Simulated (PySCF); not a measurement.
# Md(91+), Md(92+): ionisation energy in even-tempered 18s14p5d5f4g

Each state of mendelevium is computed at each level; their differences give the ionisation energy. How far do the methods differ?

Method: unrestricted determinants in a Gaussian basis, no spin-orbit coupling in the energies. Code: PySCF 2.14.0.

## 1. Starting point

* Element: mendelevium (Z = 101)
* Basis: an uncontracted even-tempered set (18 s from 86 bohr⁻², ratio 2.2; 14 p from 110 bohr⁻², ratio 2.2; 5 d from 420 bohr⁻², ratio 2.4; 5 f from 630 bohr⁻², ratio 2.4; 4 g from 950 bohr⁻², ratio 2.4)
* Hamiltonian: scalar relativity by spin-free X2C-1e
* State 1: Md(91+): [Ne], closed-shell 1S
* State 2: Md(92+): [He] 2s2 2p5, 2P determinant
* Methods: UHF, LDA, PBE, PBE0, r2SCAN, revPBE, M06, MP2
* Core shells frozen in the correlated runs: all electrons: nothing (for Md(91+))

Outer shells as boxes (Hund's rule):

Md91+ [Ne]
```
[He] core
2s [↑↓]
2p [↑↓][↑↓][↑↓]
```

Md92+ [He] 2s2 2p5
```
[He] core
2s [↑↓]
2p [↑↓][↑↓][↑ ]
```

The runs were made by one driver on top of PySCF. The scripts below sum up each run's settings (the driver also hands on starting orbitals that pick excited configurations, and frozen orbitals as a list rather than a count), and the logs come from the driver's own runs. The driver starts from symmetry-adapted Hartree-Fock orbitals, holds the occupation by maximum overlap and uses a logarithmic radial grid for functionals, so a plain start would take other cycles.

The integrals over 156 functions and the set-up took 1.5 s of CPU time.

## 2. Md(91+): the ladder of methods

#### UHF

File input.py:

```python
from pyscf import gto, scf, dft, mp, cc
mol = gto.M(atom="Md 0 0 0", charge=91, spin=0, symmetry="D2h",
            basis=gto.etbs([(0, 18, 86, 2.2), (1, 14, 110, 2.2), (2, 5, 420, 2.4), (3, 5, 630, 2.4), (4, 4, 950, 2.4)]),
            nucmod="G")
mf = scf.UHF(mol).sfx2c1e()
mf.irrep_nelec = {'Ag': (2, 2), 'B1u': (1, 1), 'B2u': (1, 1), 'B3u': (1, 1)}
mf.kernel()
```

#### LDA

input.py differs from the last one in:

```diff
@@ -4,3 +4,3 @@
             nucmod="G")
-mf = scf.UHF(mol).sfx2c1e()
+mf = dft.UKS(mol, xc="LDA,VWN").sfx2c1e()
 mf.irrep_nelec = {'Ag': (2, 2), 'B1u': (1, 1), 'B2u': (1, 1), 'B3u': (1, 1)}
```

#### PBE

input.py differs from the last one in:

```diff
@@ -4,3 +4,3 @@
             nucmod="G")
-mf = dft.UKS(mol, xc="LDA,VWN").sfx2c1e()
+mf = dft.UKS(mol, xc="PBE").sfx2c1e()
 mf.irrep_nelec = {'Ag': (2, 2), 'B1u': (1, 1), 'B2u': (1, 1), 'B3u': (1, 1)}
```

#### PBE0

input.py differs from the last one in:

```diff
@@ -4,3 +4,3 @@
             nucmod="G")
-mf = dft.UKS(mol, xc="PBE").sfx2c1e()
+mf = dft.UKS(mol, xc="PBE0").sfx2c1e()
 mf.irrep_nelec = {'Ag': (2, 2), 'B1u': (1, 1), 'B2u': (1, 1), 'B3u': (1, 1)}
```

#### r2SCAN

input.py differs from the last one in:

```diff
@@ -4,3 +4,3 @@
             nucmod="G")
-mf = dft.UKS(mol, xc="PBE0").sfx2c1e()
+mf = dft.UKS(mol, xc="R2SCAN").sfx2c1e()
 mf.irrep_nelec = {'Ag': (2, 2), 'B1u': (1, 1), 'B2u': (1, 1), 'B3u': (1, 1)}
```

#### revPBE

input.py differs from the last one in:

```diff
@@ -4,3 +4,3 @@
             nucmod="G")
-mf = dft.UKS(mol, xc="R2SCAN").sfx2c1e()
+mf = dft.UKS(mol, xc="PBE_R,PBE").sfx2c1e()
 mf.irrep_nelec = {'Ag': (2, 2), 'B1u': (1, 1), 'B2u': (1, 1), 'B3u': (1, 1)}
```

#### M06

input.py differs from the last one in:

```diff
@@ -4,3 +4,3 @@
             nucmod="G")
-mf = dft.UKS(mol, xc="PBE_R,PBE").sfx2c1e()
+mf = dft.UKS(mol, xc="M06").sfx2c1e()
 mf.irrep_nelec = {'Ag': (2, 2), 'B1u': (1, 1), 'B2u': (1, 1), 'B3u': (1, 1)}
```

#### MP2 (all electrons)

input.py differs from the last one in:

```diff
@@ -4,4 +4,5 @@
             nucmod="G")
-mf = dft.UKS(mol, xc="M06").sfx2c1e()
+mf = scf.UHF(mol).sfx2c1e()
 mf.irrep_nelec = {'Ag': (2, 2), 'B1u': (1, 1), 'B2u': (1, 1), 'B3u': (1, 1)}
 mf.kernel()
+mp.UMP2(mf, frozen=[[145, 146, 147, 148, 149, 150, 151, 152, 153, 154, 155], [145, 146, 147, 148, 149, 150, 151, 152, 153, 154, 155]]).kernel()
```

## 3. Md(92+)

#### UHF

File input.py:

```python
from pyscf import gto, scf, dft, mp, cc
mol = gto.M(atom="Md 0 0 0", charge=92, spin=1, symmetry="D2h",
            basis=gto.etbs([(0, 18, 86, 2.2), (1, 14, 110, 2.2), (2, 5, 420, 2.4), (3, 5, 630, 2.4), (4, 4, 950, 2.4)]),
            nucmod="G")
mf = scf.UHF(mol).sfx2c1e()
mf.irrep_nelec = {'Ag': (2, 2), 'B1u': (1, 1), 'B2u': (1, 1), 'B3u': (1, 0)}
mf.kernel()
```

#### LDA

input.py differs from the last one in:

```diff
@@ -4,3 +4,3 @@
             nucmod="G")
-mf = scf.UHF(mol).sfx2c1e()
+mf = dft.UKS(mol, xc="LDA,VWN").sfx2c1e()
 mf.irrep_nelec = {'Ag': (2, 2), 'B1u': (1, 1), 'B2u': (1, 1), 'B3u': (1, 0)}
```

#### PBE

input.py differs from the last one in:

```diff
@@ -4,3 +4,3 @@
             nucmod="G")
-mf = dft.UKS(mol, xc="LDA,VWN").sfx2c1e()
+mf = dft.UKS(mol, xc="PBE").sfx2c1e()
 mf.irrep_nelec = {'Ag': (2, 2), 'B1u': (1, 1), 'B2u': (1, 1), 'B3u': (1, 0)}
```

#### PBE0

input.py differs from the last one in:

```diff
@@ -4,3 +4,3 @@
             nucmod="G")
-mf = dft.UKS(mol, xc="PBE").sfx2c1e()
+mf = dft.UKS(mol, xc="PBE0").sfx2c1e()
 mf.irrep_nelec = {'Ag': (2, 2), 'B1u': (1, 1), 'B2u': (1, 1), 'B3u': (1, 0)}
```

#### r2SCAN

input.py differs from the last one in:

```diff
@@ -4,3 +4,3 @@
             nucmod="G")
-mf = dft.UKS(mol, xc="PBE0").sfx2c1e()
+mf = dft.UKS(mol, xc="R2SCAN").sfx2c1e()
 mf.irrep_nelec = {'Ag': (2, 2), 'B1u': (1, 1), 'B2u': (1, 1), 'B3u': (1, 0)}
```

#### revPBE

input.py differs from the last one in:

```diff
@@ -4,3 +4,3 @@
             nucmod="G")
-mf = dft.UKS(mol, xc="R2SCAN").sfx2c1e()
+mf = dft.UKS(mol, xc="PBE_R,PBE").sfx2c1e()
 mf.irrep_nelec = {'Ag': (2, 2), 'B1u': (1, 1), 'B2u': (1, 1), 'B3u': (1, 0)}
```

#### M06

input.py differs from the last one in:

```diff
@@ -4,3 +4,3 @@
             nucmod="G")
-mf = dft.UKS(mol, xc="PBE_R,PBE").sfx2c1e()
+mf = dft.UKS(mol, xc="M06").sfx2c1e()
 mf.irrep_nelec = {'Ag': (2, 2), 'B1u': (1, 1), 'B2u': (1, 1), 'B3u': (1, 0)}
```

#### MP2 (all electrons)

input.py differs from the last one in:

```diff
@@ -4,4 +4,5 @@
             nucmod="G")
-mf = dft.UKS(mol, xc="M06").sfx2c1e()
+mf = scf.UHF(mol).sfx2c1e()
 mf.irrep_nelec = {'Ag': (2, 2), 'B1u': (1, 1), 'B2u': (1, 1), 'B3u': (1, 0)}
 mf.kernel()
+mp.UMP2(mf, frozen=[[145, 146, 147, 148, 149, 150, 151, 152, 153, 154, 155], [145, 146, 147, 148, 149, 150, 151, 152, 153, 154, 155]]).kernel()
```

Before running it: what results should come out?

**Answer**, as computed:

```
                  quantity                                                               value
ionisation energy, Md(91+)  UHF 32772.7, MP2 (all electrons) 32774.9 eV; reference 31000 ± 300
```

What this shows: The methods span 15.096 eV, from LDA (32761.5) to M06 (32776.6). The reference is uncertain or not like for like (spin-orbit coupling or other relativistic terms), so no ranking of close methods is drawn. The basis is finite, and no extrapolation was made.
